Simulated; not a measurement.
# Sc3PN2: from a guess to a relaxed structure, part 2 of 3

Where does this trial cell of Sc3PN2 go when cell and atoms are let free?

DFT PBE, scalar-relativistic, plane waves, PAW. The steps go on from the part before.

## Step 4: Coarse relaxation

Contents of input.yaml:

```yaml
crystal:
  lattice:
    - [3.43866045, 0.0, 0.0]
    - [0.0, 3.43866045, 0.0]
    - [0.0, 0.0, 7.53627441]
  atoms:
    - { symbol: Sc, position: [0.5, 0.5, 0.0] }
    - { symbol: Sc, position: [0.0, 0.5, 0.382] }
    - { symbol: Sc, position: [0.5, 0.0, 0.618] }
    - { symbol: P, position: [0.0, 0.0, 0.0] }
    - { symbol: "N", position: [0.0, 0.5, 0.73400003] }
    - { symbol: "N", position: [0.5, 0.0, 0.26599997] }
basis:
  ecutwfc: 420
kpoints:
  mp_grid: { grid: [6, 6, 2] }
hamiltonian:
  xc: pbe
scf:
  occupations: { method: gaussian, width: 0.1 }
  lower_state_search: "off"
output:
  forces: true
  stress: true
  eigenvalues: true
relax:
  adjacent_minimum: "off"
  f_tol: 0.04
  max_steps: 70
  cell: { stress_tol: 0.4 }
```

Run with:

```console
> dft run input.yaml --threads 1 --pin off --max-ram 2560MiB --backend cpu --events-out ev --progress --plain --runs-dir out
```

Log:

```text
Warning: RAYON_NUM_THREADS=1 ignored (pool sized by the plan → 1); use --threads N
Engine: dft, x86_64-unknown-linux-gnu
Pseudopotentials: kind: paw
Pseudopotential: Sc, paw, valence charge 11, recommended cutoff 420 eV (normal), Sc.paw
Pseudopotential: P, paw, valence charge 5, recommended cutoff 420 eV (normal), P.paw
Pseudopotential: N, paw, valence charge 5, recommended cutoff 420 eV (normal), N.paw
Functional definition: PBE
  parameter kappa = 0.804
  parameter beta = 0.06672455060314922
  exchange = pbe_x(kappa = kappa, mu = beta*pi^2/3)
  correlation = pbe_c(beta = beta)
Crystal: 6 atoms, lattice volume = 89.112 Å³
Basis set: ecut = 420 eV, 1725 PW (Γ), exchange–correlation on 48×48×108 points (8 copies of the dense FFT grid, shifted against one another)
Bands: 30, of which v1, the nominal top of the filled ones, is band 24 counted from 1 (23 counted from 0)
Symmetry: 8 space group operations
Space group: P-4m2 (ITA 115), of the structure as read, at distance tolerance 4.5e-5 Å
k-points: 20 of 72
Non-local potential: Sc, projectors of the file, l = 0: 3, l = 1: 2, l = 2: 3, l = 3: 1
Non-local potential: P, projectors of the file, l = 0: 2, l = 1: 2, l = 2: 2
Non-local potential: N, projectors of the file, l = 0: 2, l = 1: 2, l = 2: 1
PAW form: soft (Blöchl's): semilocal exchange-correlation on the pseudo side does not see the compensation charge
PAW one-centre angular grid: Sc, 590 points (default); XC on 64 Gauss nodes
PAW one-centre angular grid: P, 110 points (default); XC on 64 Gauss nodes
PAW one-centre angular grid: N, 110 points (default); XC on 64 Gauss nodes
Initial density: superposition of atomic densities (neutral atoms: chi_scale 0, normalization atom), corrected by the library's trained network
Initial wavefunctions: pseudopotential atomic-orbital guess
Functional: x = pbe(κ = 0.804, μ = 0.2195149727645171), c = pbe(β = 0.06672455060314922)
SCF iter   1: F=—  HF=-7933.992632 eV  |F-HF|=—  |Δ(HF+E_count)|=         —  Δρ=1.17e-2  dr2=5.65e-1  ethr=1.77e-3  ⟨swp⟩=5.4  Hψ=2557  notcnv=0
preconditioner: auto → Kerker (q_TF=auto, 2.461 Å⁻¹)  [metal: Δε(μ)=0.029 eV  Ē_g=6.681 eV  σ=0.100 eV  W_gap=0.16  n_scr=16 (ndim 8)  ℏωp=19.3 eV  f_vac=0.000  D(μ)=4.84/eV (n_scr^D=54)]
SCF iter   2: F=—  HF=-7933.961279 eV  |F-HF|=—  |Δ(HF+E_count)|=   3.14e-2  Δρ=5.79e-3  dr2=1.83e-1  ethr=1.18e-3  ⟨swp⟩=1.1  Hψ=762  notcnv=0  defer=2
SCF iter   3: F=—  HF=-7933.945603 eV  |F-HF|=—  |Δ(HF+E_count)|=   1.57e-2  Δρ=1.50e-3  dr2=1.43e-2  ethr=3.82e-4  ⟨swp⟩=1.9  Hψ=616  notcnv=0  defer=4
SCF iter   4: F=—  HF=-7933.944193 eV  |F-HF|=—  |Δ(HF+E_count)|=   1.41e-3  Δρ=5.37e-4  dr2=5.62e-4  ethr=2.97e-5  ⟨swp⟩=1.9  Hψ=604  notcnv=0  defer=4
SCF iter   5: F=—  HF=-7933.944105 eV  |F-HF|=—  |Δ(HF+E_count)|=   8.86e-5  Δρ=1.58e-4  dr2=3.25e-5  ethr=1.17e-6  ⟨swp⟩=2.0  Hψ=764  notcnv=0  defer=4
SCF iter   6: F=—  HF=-7933.943959 eV  |F-HF|=—  |Δ(HF+E_count)|=   1.46e-4  Δρ=4.77e-5  dr2=3.63e-6  ethr=6.78e-8  ⟨swp⟩=2.2  Hψ=791  notcnv=0  defer=22
SCF iter   7: F=—  HF=-7933.943958 eV  |F-HF|=—  |Δ(HF+E_count)|=   5.85e-7  Δρ=1.11e-5  dr2=1.23e-7  ethr=7.57e-9  ⟨swp⟩=2.0  Hψ=933  notcnv=0  defer=22
SCF iter   8: F=-7933.943958 eV  HF=-7933.943958 eV  |F-HF|=1.70e-8  |Δ(HF+E_count)|=   2.46e-9  Δρ=2.63e-6  dr2=2.26e-8  ethr=2.08e-10  ⟨swp⟩=10.7  Hψ=2484  notcnv=0
SCF 1 converged in 8 iterations: F = -7933.943958 eV  dr2 = 2.26e-8
relax step   1: F+E_penalty+E_count = -7933.94395844 eV  Δ(F+E_penalty+E_count) = +0.000e0 eV  max|allowed force component| = 2.629e0 eV/Å  Δτ_max = 0.0000 Å  P = -8.308 GPa  Ω = 89.112 Å³  (8 SCF iters, dr2 threshold 1.00e-7 eV, accepted)
Crystal: 6 atoms, lattice volume = 84.550 Å³
Basis set: ecut = 420 eV, 1667 PW (Γ), exchange–correlation on 48×48×108 points (8 copies of the dense FFT grid, shifted against one another)
Initial density: handed on by an earlier stage of this run
Initial wavefunctions: those handed on with the density
SCF iter   1: F=—  HF=-7936.612121 eV  |F-HF|=—  |Δ(HF+E_count)|=         —  Δρ=3.80e-2  dr2=6.38e0  ethr=3.10e-3  ⟨swp⟩=9.2  Hψ=3152  notcnv=0
preconditioner: auto → Kerker (q_TF=auto, 2.483 Å⁻¹)  [metal: Δε(μ)=0.053 eV  Ē_g=7.185 eV  σ=0.100 eV  W_gap=0.27  n_scr=16 (ndim 8)  ℏωp=19.8 eV  f_vac=0.000  D(μ)=2.39/eV (n_scr^D=16)]
SCF iter   2: F=—  HF=-7936.122026 eV  |F-HF|=—  |Δ(HF+E_count)|=   4.90e-1  Δρ=1.91e-2  dr2=2.33e0  ethr=3.10e-3  ⟨swp⟩=2.3  Hψ=892  notcnv=0  defer=20
SCF iter   3: F=—  HF=-7935.841909 eV  |F-HF|=—  |Δ(HF+E_count)|=   2.80e-1  Δρ=4.80e-3  dr2=1.02e-1  ethr=3.10e-3  ⟨swp⟩=2.6  Hψ=952  notcnv=0  defer=22
SCF iter   4: F=—  HF=-7935.823549 eV  |F-HF|=—  |Δ(HF+E_count)|=   1.84e-2  Δρ=1.77e-3  dr2=7.28e-3  ethr=2.12e-4  ⟨swp⟩=2.2  Hψ=847  notcnv=0  defer=20
SCF iter   5: F=—  HF=-7935.822004 eV  |F-HF|=—  |Δ(HF+E_count)|=   1.54e-3  Δρ=4.54e-4  dr2=1.84e-4  ethr=1.52e-5  ⟨swp⟩=2.0  Hψ=739  notcnv=0  defer=20
SCF iter   6: F=—  HF=-7935.821852 eV  |F-HF|=—  |Δ(HF+E_count)|=   1.52e-4  Δρ=9.96e-5  dr2=6.70e-6  ethr=3.84e-7  ⟨swp⟩=2.6  Hψ=1131  notcnv=0  defer=20
SCF iter   7: F=-7935.821852 eV  HF=-7935.821852 eV  |F-HF|=9.03e-8  |Δ(HF+E_count)|=   3.61e-7  Δρ=2.27e-5  dr2=4.36e-7  ethr=1.25e-9  ⟨swp⟩=12.2  Hψ=3206  notcnv=0
SCF 2 converged in 7 iterations: F = -7935.821852 eV  dr2 = 4.36e-7
relax step   2: F+E_penalty+E_count = -7935.82185227 eV  Δ(F+E_penalty+E_count) = -1.878e0 eV  max|allowed force component| = 2.237e0 eV/Å  Δτ_max = 0.1995 Å  P = -5.155 GPa  Ω = 84.550 Å³  energy of the carried Pulay correction = +6.678e-3 eV  (7 SCF iters, dr2 threshold 6.00e-7 eV, accepted)
Crystal: 6 atoms, lattice volume = 82.279 Å³
Basis set: ecut = 420 eV, 1611 PW (Γ), exchange–correlation on 48×48×108 points (8 copies of the dense FFT grid, shifted against one another)
iter 1 solved again at ethr=1.57e-3 eV; its pass at ethr=3.10e-3 eV (dr2=7.55e-1 eV) is discarded
SCF iter   1: F=—  HF=-7936.734332 eV  |F-HF|=—  |Δ(HF+E_count)|=         —  Δρ=1.84e-2  dr2=7.46e-1  ethr=1.57e-3  ⟨swp⟩=1.0  Hψ=3709  notcnv=0
preconditioner: auto → none  [insulator: Δε(μ)=0.112 eV  Ē_g=7.226 eV  σ=0.100 eV  W_gap=0.57  n_scr=16 (ndim 8)  ℏωp=20.1 eV  f_vac=0.000  D(μ)=1.40/eV (n_scr^D=2)  ε∞_Penn≈8.7]
SCF iter   2: F=—  HF=-7936.637836 eV  |F-HF|=—  |Δ(HF+E_count)|=   9.65e-2  Δρ=5.99e-3  dr2=3.59e-2  ethr=1.56e-3  ⟨swp⟩=2.5  Hψ=1074  notcnv=0  defer=4
SCF iter   3: F=—  HF=-7936.631279 eV  |F-HF|=—  |Δ(HF+E_count)|=   6.56e-3  Δρ=2.90e-3  dr2=1.05e-2  ethr=7.48e-5  ⟨swp⟩=2.0  Hψ=1019  notcnv=0  defer=5
SCF iter   4: F=—  HF=-7936.630915 eV  |F-HF|=—  |Δ(HF+E_count)|=   3.64e-4  Δρ=7.65e-4  dr2=6.02e-4  ethr=2.18e-5  ⟨swp⟩=2.0  Hψ=716  notcnv=0  defer=5
SCF iter   5: F=—  HF=-7936.630960 eV  |F-HF|=—  |Δ(HF+E_count)|=   4.52e-5  Δρ=2.57e-4  dr2=5.56e-5  ethr=1.25e-6  ⟨swp⟩=2.0  Hψ=745  notcnv=0  defer=5
SCF iter   6: F=—  HF=-7936.630887 eV  |F-HF|=—  |Δ(HF+E_count)|=   7.34e-5  Δρ=5.76e-5  dr2=2.65e-6  ethr=1.16e-7  ⟨swp⟩=2.0  Hψ=747  notcnv=0  defer=9
SCF iter   7: F=-7936.630887 eV  HF=-7936.630887 eV  |F-HF|=7.23e-9  |Δ(HF+E_count)|=   5.69e-7  Δρ=1.03e-5  dr2=4.57e-8  ethr=1.25e-9  ⟨swp⟩=9.8  Hψ=2760  notcnv=0
SCF 3 converged in 7 iterations: F = -7936.630887 eV  dr2 = 4.57e-8
relax step   3: F+E_penalty+E_count = -7936.63088728 eV  Δ(F+E_penalty+E_count) = -8.090e-1 eV  max|allowed force component| = 1.870e0 eV/Å  Δτ_max = 0.1928 Å  P = -0.609 GPa  Ω = 82.279 Å³  energy of the carried Pulay correction = +1.013e-2 eV  (7 SCF iters, dr2 threshold 6.00e-7 eV, accepted)
[... from here on, the SCF cycles and remarks between the steps are left out ...]
relax step   4: F+E_penalty+E_count = -7937.19846769 eV  Δ(F+E_penalty+E_count) = -5.676e-1 eV  max|allowed force component| = 1.005e0 eV/Å  Δτ_max = 0.1907 Å  P = +2.236 GPa  Ω = 82.559 Å³  energy of the carried Pulay correction = +9.703e-3 eV  (7 SCF iters, dr2 threshold 6.00e-7 eV, accepted)
relax step   5: F+E_penalty+E_count = -7937.52995808 eV  Δ(F+E_penalty+E_count) = -3.315e-1 eV  max|allowed force component| = 6.428e-1 eV/Å  Δτ_max = 0.1953 Å  P = +2.666 GPa  Ω = 85.728 Å³  energy of the carried Pulay correction = +4.920e-3 eV  (8 SCF iters, dr2 threshold 6.00e-7 eV, accepted)
relax step   6: F+E_penalty+E_count = -7937.77256228 eV  Δ(F+E_penalty+E_count) = -2.426e-1 eV  max|allowed force component| = 5.225e-1 eV/Å  Δτ_max = 0.0496 Å  P = +0.517 GPa  Ω = 89.012 Å³  energy of the carried Pulay correction = +1.420e-4 eV  (7 SCF iters, dr2 threshold 6.00e-7 eV, accepted)
relax step   7: F+E_penalty+E_count = -7937.86604147 eV  Δ(F+E_penalty+E_count) = -9.348e-2 eV  max|allowed force component| = 6.087e-1 eV/Å  Δτ_max = 0.0901 Å  P = +3.323 GPa  Ω = 91.639 Å³  energy of the carried Pulay correction = -3.554e-3 eV  (7 SCF iters, dr2 threshold 6.00e-7 eV, accepted)
relax step   8: F+E_penalty+E_count = -7937.91021476 eV  Δ(F+E_penalty+E_count) = -4.417e-2 eV  max|allowed force component| = 1.259e-2 eV/Å  Δτ_max = 0.0120 Å  P = +0.175 GPa  Ω = 94.863 Å³  energy of the carried Pulay correction = -7.946e-3 eV  (7 SCF iters, dr2 threshold 6.00e-7 eV, accepted)
relax step   9: F+E_penalty+E_count = -7937.94107970 eV  Δ(F+E_penalty+E_count) = -3.086e-2 eV  max|allowed force component| = 6.190e-3 eV/Å  Δτ_max = 0.0000 Å  P = +0.539 GPa  Ω = 94.863 Å³  stress off target by 1.20e0 GPa  SCF on the basis re-selected at this cell (its energy is not comparable with the rows above)  (7 SCF iters)
relax step  10: F+E_penalty+E_count = -7937.94757660 eV  Δ(F+E_penalty+E_count) = -6.497e-3 eV  max|allowed force component| = 1.584e-2 eV/Å  Δτ_max = 0.0181 Å  P = +0.122 GPa  Ω = 96.735 Å³  energy of the carried Pulay correction = -2.697e-3 eV  (7 SCF iters, dr2 threshold 6.00e-7 eV, accepted)
iter 1 solved again at ethr=1.39e-7 eV; its pass at ethr=3.10e-3 eV (dr2=6.69e-5 eV) is discarded
SCF iter   1: F=—  HF=-7937.950615 eV  |F-HF|=—  |Δ(HF+E_count)|=         —  Δρ=1.06e-4  dr2=2.09e-6  ethr=1.39e-7  ⟨swp⟩=4.0  Hψ=4274  notcnv=0
preconditioner: auto → Resta (q_TF=auto, 2.428 Å⁻¹)  ε∞=8.1  [insulator: Δε(μ)=0.129 eV  Ē_g=6.929 eV  σ=0.100 eV  W_gap=0.52  n_scr=26 (ndim 8)  ℏωp=18.5 eV  f_vac=0.000  D(μ)=0.50/eV (n_scr^D=2)  ε∞_Penn≈8.1]
SCF iter   2: F=—  HF=-7937.950544 eV  |F-HF|=—  |Δ(HF+E_count)|=   7.10e-5  Δρ=5.60e-5  dr2=7.09e-7  ethr=4.36e-9  ⟨swp⟩=2.2  Hψ=985  notcnv=0
SCF iter   3: F=—  HF=-7937.950545 eV  |F-HF|=—  |Δ(HF+E_count)|=   1.43e-6  Δρ=2.61e-5  dr2=1.33e-7  ethr=1.48e-9  ⟨swp⟩=2.0  Hψ=801  notcnv=0
SCF iter   4: F=—  HF=-7937.950546 eV  |F-HF|=—  |Δ(HF+E_count)|=   4.00e-7  Δρ=2.14e-6  dr2=6.00e-9  ethr=2.77e-10  ⟨swp⟩=2.0  Hψ=842  notcnv=0
SCF iter   5: F=-7937.950546 eV  HF=-7937.950546 eV  |F-HF|=5.16e-10  |Δ(HF+E_count)|=  6.26e-10  Δρ=9.42e-7  dr2=1.24e-9  ethr=8.00e-12  ⟨swp⟩=7.0  Hψ=2262  notcnv=0
SCF 11 converged in 5 iterations: F = -7937.950546 eV  dr2 = 1.24e-9
relax step  11: F+E_penalty+E_count = -7937.95054587 eV  Δ(F+E_penalty+E_count) = -2.969e-3 eV  max|allowed force component| = 1.617e-2 eV/Å  Δτ_max = 0.0000 Å  P = +0.129 GPa  Ω = 96.735 Å³  stress off target by 3.41e-1 GPa  SCF on the basis re-selected at this cell (its energy is not comparable with the rows above)  (5 SCF iters)
basis re-selected at this cell: Δ(F+E_penalty+E_count) = -2.969e-3 eV, ΔP = +0.007 GPa vs the last step (what re-selecting the basis moved, of the pressure what is left beyond the Pulay correction that the steps carried, after the strain that the cell walked since its last selection, with what the two solves' SCF thresholds leave and, on support functions, any second-order correction that the steps lacked; it is no measure of the basis error at this ecutwfc). This SCF's stress stands 3.41e-1 GPa from its target on what of the cell is left free (relax.cell.stress_tol is 4.00e-1 GPa) and its largest allowed force component is 1.62e-2 eV/Å (relax.f_tol is 4.00e-2 eV/Å): within both
SCF converged after 5 iterations
Free energy (F): -7937.950546 eV
Harris-Foulkes:  -7937.950546 eV  (|F-HF|=5.16e-10)
Internal energy: -7937.948019 eV  (E = F + TS)
E sigma→0 (E₀):  -7937.949283 eV
Entropy (-TS):   -0.002527 eV (-0.421 meV/atom)
Fermi energy:    9.758712 eV
--- Per-component energies (eV) ---
  E_band       = -447.484996
  E_kinetic    = 1118.328231
  E_local      = -3335.677092  (includes V_loc(G=0)·N_el)
  E_nonlocal   = 369.606451
  E_hartree    = 1199.140410
  E_xc         = -499.304217
  E_vxc        = -607.061299  (∫ρ·V_xc dr)
  E_paw        = -3688.303497  (= ΣΔE_a)
  E_vpaw       = -390.962140  (= ΣTr[D̂ρ^β])
  E_aug_tail   = 0.000223  (compensation charges beyond the density's cutoff)
  E_ewald      = -3101.738529
  E_smearing   = -0.002527  (= −TS)
  E_closure    = 0.000000  (closes the sum)
  Σ components = -7937.950546   (vs F -7937.950546, Δ=0.00e0)
--- Forces (eV/Å), atoms counted from 1 ---
  atom   1  Sc     0.00000000    -0.00000000     0.00000000
  atom   2  Sc    -0.00000000     0.00000000     0.01616784
  atom   3  Sc    -0.00000000     0.00000000    -0.01616784
  atom   4  P      0.00000000    -0.00000000     0.00000000
  atom   5  N     -0.00000000     0.00000000    -0.00553002
  atom   6  N     -0.00000000     0.00000000     0.00553002
  max |Σ_I F_I| component: 5.59e-17 eV/Å
--- Stress (GPa, compression-positive) ---
        0.022710      -0.000000      -0.000000
       -0.000000       0.022710      -0.000000
       -0.000000      -0.000000       0.341266
  P = ⅓ Tr σ = 0.1289 GPa (1.289 kbar)
--- Band table (eV; the first three rows and the last of 20) ---
  k-point 0: bands = ["-39.5487", "-39.4025", "-39.3341", "-18.4867", "-18.2465", "-18.1034", "-18.1034", "-17.9985", "-17.9532", "-17.9532", "-17.8190", "-17.8190", "-3.7412", "-3.1124", "-1.6128", "5.6438", "7.0521", "8.2942", "8.2942", "8.5541", "9.0059", "9.0059", "9.0137", "9.6426", "9.9277", "10.1558", "10.1558", "11.2338", "11.3334", "11.8194"]
  k-point 1: bands = ["-39.5487", "-39.4026", "-39.3341", "-18.4889", "-18.2413", "-18.1033", "-18.1033", "-18.0015", "-17.9534", "-17.9534", "-17.8190", "-17.8190", "-3.7238", "-3.1285", "-1.6248", "5.9317", "7.0971", "7.7482", "8.2945", "8.2945", "8.6764", "8.9958", "8.9958", "9.7714", "10.2177", "10.2177", "10.9554", "11.2341", "11.4187", "11.6064"]
  k-point 2: bands = ["-39.5439", "-39.3941", "-39.3348", "-18.4813", "-18.2435", "-18.1702", "-18.0960", "-18.0805", "-17.9383", "-17.9249", "-17.8614", "-17.8214", "-3.5383", "-2.9797", "-1.2538", "5.6590", "7.0243", "7.3327", "7.5004", "7.9237", "7.9334", "8.4066", "8.7081", "8.8075", "9.9325", "10.6109", "10.7714", "11.8962", "11.9045", "11.9218"]
  k-point 19: bands = ["-39.5118", "-39.3377", "-39.3377", "-18.4440", "-18.3047", "-18.3047", "-18.1521", "-18.1284", "-18.0874", "-18.0874", "-17.9528", "-17.9277", "-2.9489", "-2.9489", "-0.1954", "6.4389", "6.4661", "6.7830", "6.7830", "7.6724", "7.8880", "8.2419", "8.2419", "8.6008", "9.7973", "9.7973", "10.5733", "11.5719", "11.6449", "13.2911"]
--- Relaxed structure (9 steps of the walk, 9 accepted, 2 SCFs on fresh bases) ---
  F+E_penalty+E_count = -7937.95054587 eV   max|allowed force component| = 1.617e-2 eV/Å   (the final SCF, on the basis selected at the relaxed cell)
  cell:  # Å, volume = 96.7349 Å³
    - [3.3524040218825717, -7.413466908127273e-35, -5.930773526501819e-34]
    - [-7.413466908127273e-35, 3.3524040218825717, 0.0]
    - [-1.2998066371828342e-33, 0.0, 8.607367649559706]
  atoms:
    - { symbol: Sc, position: [0.5, 0.5, 2.301831623427851e-18] }
    - { symbol: Sc, position: [-2.4704842881682527e-33, 0.5, 0.3797887369818333] }
    - { symbol: Sc, position: [0.5, -1.3363823550460978e-51, 0.6202112630181666] }
    - { symbol: P, position: [2.5702487971484795e-33, -8.21635606074276e-84, 2.301831623427851e-18] }
    - { symbol: N, position: [-4.4867775222949464e-33, 0.5, 0.6190535736396968] }
    - { symbol: N, position: [0.5, -1.3363823550460978e-51, 0.38094642636030324] }
```

It took 85 s on 1 thread of Intel Xeon at 2.70GHz, shared host; peak memory 0.38 GiB.

Step by step:

```csv
step,E - E(step 1) (eV/cell),largest force component (eV/Å),pressure (GPa),volume (Å³)
1,0.0000,2.6289,-8.31,89.11
2,-1.8779,2.2373,-5.16,84.55
3,-2.6869,1.8702,-0.61,82.28
4,-3.2545,1.0047,2.24,82.56
5,-3.5860,0.6428,2.67,85.73
6,-3.8286,0.5225,0.52,89.01
7,-3.9221,0.6087,3.32,91.64
8,-3.9663,0.0126,0.17,94.86
9,-3.9971,0.0062,0.54,94.86
10,-4.0036,0.0158,0.12,96.73
11,-4.0066,0.0162,0.13,96.73
```

Step 1 is the start. Steps 9, 11 each repeat the geometry before them on a plane-wave basis chosen anew, so the energy can jump there without any move.

|  | before | after | change |
| --- | --- | --- | --- |
| a (Å) | 3.439 | 3.352 | -2.5 % |
| b (Å) | 3.439 | 3.352 | -2.5 % |
| c (Å) | 7.536 | 8.607 | +14.2 % |
| volume (Å³/atom) | 14.85 | 16.12 | +8.6 % |
| shortest distance (Å) | 2.432 | 2.059 | -15.3 % |
| space group (0.01 Å) | P-4m2 | P-4m2 | same |

The end holds layers, chains or molecules that no bond joins, and this functional has no dispersion term, so the space between them comes out too large.

Forces and stress were held to the start's 8 operations: a distortion of lower symmetry was not tested.

## Step 5: Spin check on a coarse mesh

Contents of input.yaml:

```yaml
crystal:
  lattice:
    - [3.3524040219, 0.0, 0.0]
    - [0.0, 3.3524040219, 0.0]
    - [0.0, 0.0, 8.6073676496]
  atoms:
    - { symbol: Sc, position: [0.5, 0.5, 0.0] }
    - { symbol: Sc, position: [0.0, 0.5, 0.379788737] }
    - { symbol: Sc, position: [0.5, 0.0, 0.620211263] }
    - { symbol: P, position: [0.0, 0.0, 0.0] }
    - { symbol: "N", position: [0.0, 0.5, 0.6190535736], spin: 1.0 }
    - { symbol: "N", position: [0.5, 0.0, 0.3809464264], spin: 1.0 }
basis:
  ecutwfc: 420
kpoints:
  mp_grid: { grid: [6, 6, 2] }
hamiltonian:
  xc: pbe
scf:
  occupations: { method: gaussian, width: 0.1 }
  lower_state_search: "off"
output:
  forces: true
  stress: true
  eigenvalues: true
  populations: true
magnetization:
  spin_polarized: true
```

Run with:

```console
> dft run input.yaml --threads 1 --pin off --max-ram 2560MiB --backend cpu --events-out ev --progress --plain --runs-dir out
```

Log, cut to the lines that bear on the results:

```text
[...]
SCF converged after 17 iterations
Magnetization: 0.0000 μB (24.0000 up, 24.0000 down)
Absolute magnetization: 0.0000 μB (∫|ρ↑−ρ↓|, with the PAW one-centre terms)
Spin contamination: 0.0000 ħ² per cell (⟨S²⟩ above its minimum at these occupations)
[...]
        0.000000       0.022733       0.000000
        0.000000       0.000000       0.341232
  P = ⅓ Tr σ = 0.1289 GPa (1.289 kbar)
--- Band table (eV; the first three rows and the last of 40) ---
[...]
--- Löwdin populations: 6 sites ---
  site symbol       q [e]    m [muB]
     0     Sc     10.4868     0.0000
     1     Sc     10.0658     0.0000
     2     Sc     10.0658     0.0000
     3      P      5.4282    -0.0000
     4      N      5.8744    -0.0000
     5      N      5.8744    -0.0000
  spilling = 0.004261 (of n_electrons = 48.000000)
```

Wall time 30 s (1 thread of Intel Xeon at 2.70GHz, shared host); peak memory 0.41 GiB.

By site:

| atom | Löwdin electrons |
| --- | --- |
| Sc1 | 10.49 |
| Sc2 | 10.07 |
| Sc3 | 10.07 |
| P4 | 5.43 |
| N5 | 5.87 |
| N6 | 5.87 |

The Löwdin counts miss 0.20 of the 48 electrons, which the atomic orbitals do not span, so they are no charges.

The same cell is solved with trial moments on N. The largest site moment that stays is 0.00 μB and the cell's total 0.00 μB. The workflow keeps spin only above 0.25 μB on a site, so the next run goes without spin.

(Continued in part 3 of 3.)
